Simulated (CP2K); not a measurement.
# GeSbH4F (SMILES [F][GeH2][SbH2]): PM6

Aim: the energy difference between two shapes of GeSbH4F at PM6, from 2 runs. 

Program for the calculation: CP2K 2026.2.

2 further runs of the same task are left out: 2 set aside as unsound or not needed.

### 1 The structure to begin with

GeSbH4F: 7 atoms, total charge 0, spin state singlet. As SMILES, `[F][GeH2][SbH2]`. The shape comes from GFN2-xTB, which is rough for such elements, and wasn't checked as a minimum. This is one conformer, not always the lowest.

Bond lengths: F1–Ge2 1.788 Å, Ge2–Sb3 2.589 Å, Ge2–H4 1.531 Å, Ge2–H5 1.534 Å, Sb3–H6 1.699 Å, Sb3–H7 1.699 Å. Angles: F1–Ge2–Sb3 105.3°, F1–Ge2–H4 97.0°, F1–Ge2–H5 96.9°, Sb3–Ge2–H4 127.4°, Sb3–Ge2–H5 120.3°, Ge2–Sb3–H6 88.9°, Ge2–Sb3–H7 88.1°, H4–Ge2–H5 102.9°, H6–Sb3–H7 87.9°.

### 2 A single-point energy at PM6

Contents of run.inp:

```
&GLOBAL
  PROJECT run
  RUN_TYPE ENERGY
  PRINT_LEVEL MEDIUM
&END GLOBAL
&FORCE_EVAL
  METHOD Quickstep
  &DFT
    &QS
      METHOD PM6
      EPS_DEFAULT 1.0E-10
      &SE
        &COULOMB
          CUTOFF [angstrom] 50
          RC_RANGE [angstrom] 0
        &END COULOMB
        &EXCHANGE
          CUTOFF [angstrom] 50
          RC_RANGE [angstrom] 0
        &END EXCHANGE
      &END SE
    &END QS
    &POISSON
      PERIODIC NONE
      POISSON_SOLVER ANALYTIC
    &END POISSON
    &SCF
      SCF_GUESS ATOMIC
      EPS_SCF 1.0E-06
      MAX_SCF 150
      ADDED_MOS 8
      &DIAGONALIZATION
        ALGORITHM STANDARD
      &END DIAGONALIZATION
      &MIXING
        METHOD DIRECT_P_MIXING
        ALPHA 0.4
      &END MIXING
    &END SCF
    &PRINT
      &MOMENTS
        PERIODIC F
        REFERENCE COM
        MAX_MOMENT 1
      &END MOMENTS
      &MO ON
        ENERGIES T
        OCCUPATION_NUMBERS T
        NDIGITS 6
        &EACH
          QS_SCF 0
        &END EACH
        ADD_LAST NUMERIC
      &END MO
      &HIRSHFELD OFF
      &END HIRSHFELD
    &END PRINT
  &END DFT
  &SUBSYS
    &CELL
      ABC 16.1 14.5 16.3
      PERIODIC NONE
    &END CELL
    &COORD
      UNIT bohr
      F     -3.4920060     2.2761184    -1.0345873
      Ge    -1.0970805    -0.1065239    -1.0951341
      Sb     2.4699098     1.5771276     1.7981689
      H     -2.8374049    -2.3665229    -0.6074336
      H     -0.7427002    -0.1688659    -3.9715429
      H      1.4023091    -0.3522449     4.1316594
      H      4.2969726    -0.8591073     0.7788506
    &END COORD
    &TOPOLOGY
      &CENTER_COORDINATES
      &END CENTER_COORDINATES
    &END TOPOLOGY
  &END SUBSYS
&END FORCE_EVAL
```

Command:

```
$ OMP_NUM_THREADS=1 cp2k.psmp -i run.inp > run.out 2>&1
```

Log, shortened:

```text
CP2K| version string:                                       CP2K version 2026.2
[...]
 GLOBAL| Method name                                                        CP2K
[...]
 GLOBAL| Run type                                                         ENERGY
[...]
                             - Atoms:                                          7
[...]
                             - Spherical basis functions:                     21
[...]
 Number of electrons:                                                         20
[...]
     1 P_Mix/Diag. 0.40E+00    0.0     0.85009373       -23.7956257867 -2.38E+01
[...]
    19 DIIS/Diag.  0.20E-06    0.0     0.00000057       -27.0067226975 -6.85E-12
  *** SCF run converged in    19 steps ***
  Core-core repulsion energy [eV]:                            758.71349867264087
  Core Hamiltonian energy [eV]:                             -1194.65478048870045
  Two-electron integral energy [eV]:                         -597.89803242458731
  Electronic energy [eV]:                                   -1493.60379670099405
  Total energy [eV]:                                         -734.89029802835319
  Atomic reference energy [eV]:                               729.81499957719086
  Heat of formation [kcal/mol]:                              -117.03917196718513
[...]
 SE_DIPOLE| Moment [Debye]         -3.35970118       2.62609121      -0.97652606
 SE_DIPOLE| Derivative [a.u.]       0.00000000       0.00000000       0.00000000
 ENERGY| Total FORCE_EVAL ( QS ) energy [hartree]            -27.006722697467264
[...]
```

Wall time 1 s (1 thread of Intel Xeon 6975P-C (Granite Rapids), shared host); peak memory 0.19 GiB.

### 3 The distorted shape at the same level

Contents of qs.inp:

```
&GLOBAL
   PROJECT qs
   RUN_TYPE ENERGY
   PRINT_LEVEL MEDIUM
&END GLOBAL

&FORCE_EVAL
   METHOD QUICKSTEP
   &DFT
      CHARGE 0
      MULTIPLICITY 1
      &QS
         METHOD PM6
         EPS_DEFAULT 1.0E-10
         &SE
            &COULOMB
               CUTOFF [angstrom] 50
               RC_RANGE [angstrom] 0
            &END COULOMB
            &EXCHANGE
               CUTOFF [angstrom] 50
               RC_RANGE [angstrom] 0
            &END EXCHANGE
         &END SE
      &END QS
      &POISSON
         PERIODIC NONE
         POISSON_SOLVER ANALYTIC
      &END POISSON
      &SCF
         SCF_GUESS ATOMIC
         EPS_SCF 1.0E-06
         MAX_SCF 150
         ADDED_MOS 8
         &DIAGONALIZATION
            ALGORITHM STANDARD
         &END DIAGONALIZATION
         &MIXING
            METHOD DIRECT_P_MIXING
            ALPHA 0.4
         &END MIXING
      &END SCF
      &PRINT
         &MOMENTS
            PERIODIC F
            REFERENCE COM
            MAX_MOMENT 1
         &END MOMENTS
         &MO ON
            ENERGIES T
            OCCUPATION_NUMBERS T
            NDIGITS 6
            &EACH
               QS_SCF 0
            &END EACH
            ADD_LAST NUMERIC
         &END MO
         &HIRSHFELD OFF
         &END HIRSHFELD
      &END PRINT
   &END DFT
   &SUBSYS
      &CELL
         ABC [angstrom] 16.2 14.3 16.1
         PERIODIC NONE
      &END CELL
      &COORD
         UNIT bohr
         F     -3.4985407     2.2903821    -1.0961016
         Ge    -1.2045757    -0.2836592    -0.9921818
         Sb     2.3710054     1.6599827     1.9318651
         H     -3.0721788    -2.0093401    -0.5672089
         H     -0.8510571    -0.4226958    -3.9753299
         H      1.4557883    -0.4924324     3.8636188
         H      4.3734744    -0.6728219     0.8940691
      &END COORD
      &TOPOLOGY
         &CENTER_COORDINATES
         &END CENTER_COORDINATES
      &END TOPOLOGY
   &END SUBSYS
&END FORCE_EVAL
```

Command:

```
$ OMP_NUM_THREADS=1 cp2k.psmp -i qs.inp > qs.out 2>&1
```

Log, shortened:

```text
CP2K| version string:                                       CP2K version 2026.2
[...]
 GLOBAL| Method name                                                        CP2K
[...]
 GLOBAL| Run type                                                         ENERGY
[...]
                             - Atoms:                                          7
[...]
                             - Spherical basis functions:                     21
[...]
 Number of electrons:                                                         20
[...]
     1 P_Mix/Diag. 0.40E+00    0.0     0.86623143       -23.7333054722 -2.37E+01
[...]
    19 DIIS/Diag.  0.20E-06    0.0     0.00000055       -26.9670787687 -5.71E-12
  *** SCF run converged in    19 steps ***
  Core-core repulsion energy [eV]:                            761.37229957346688
  Core Hamiltonian energy [eV]:                             -1195.91695667789349
  Two-electron integral energy [eV]:                         -598.53374952251556
  Electronic energy [eV]:                                   -1495.18383143915116
  Total energy [eV]:                                         -733.81153186568440
  Atomic reference energy [eV]:                               729.81499957719086
  Heat of formation [kcal/mol]:                               -92.16223130253053
[...]
 SE_DIPOLE| Moment [Debye]         -3.61723460       2.50788455      -1.17312293
 SE_DIPOLE| Derivative [a.u.]       0.00000000       0.00000000       0.00000000
 ENERGY| Total FORCE_EVAL ( QS ) energy [hartree]            -26.967078768722018
[...]
```

Run time: 1 s. Hardware: 1 thread of Intel Xeon 6975P-C (Granite Rapids), shared host; peak memory 0.18 GiB.

### 4 Outcome

Level: PM6.

| quantity | value |
| --- | --- |
| first shape: total energy | -27.00672 Eh |
| first shape: dipole moment | 4.37 D |
| first shape: HOMO energy | -9.91 eV |
| first shape: LUMO energy | 0.02 eV |
| first shape: HOMO–LUMO gap | 9.93 eV |
| first shape: heat of formation | -117.0 kcal/mol |
| distorted shape: total energy | -26.96708 Eh |
| distorted shape: dipole moment | 4.56 D |
| distorted shape: HOMO energy | -10.07 eV |
| distorted shape: LUMO energy | -0.12 eV |
| distorted shape: HOMO–LUMO gap | 9.94 eV |
| distorted shape: heat of formation | -92.2 kcal/mol |
| energy change with the atoms displaced | 1.079 eV |

What this shows: With the atoms displaced the energy rises by 1.08 eV (25 kcal/mol). The first shape isn't relaxed at this level, so the change isn't measured from a minimum.
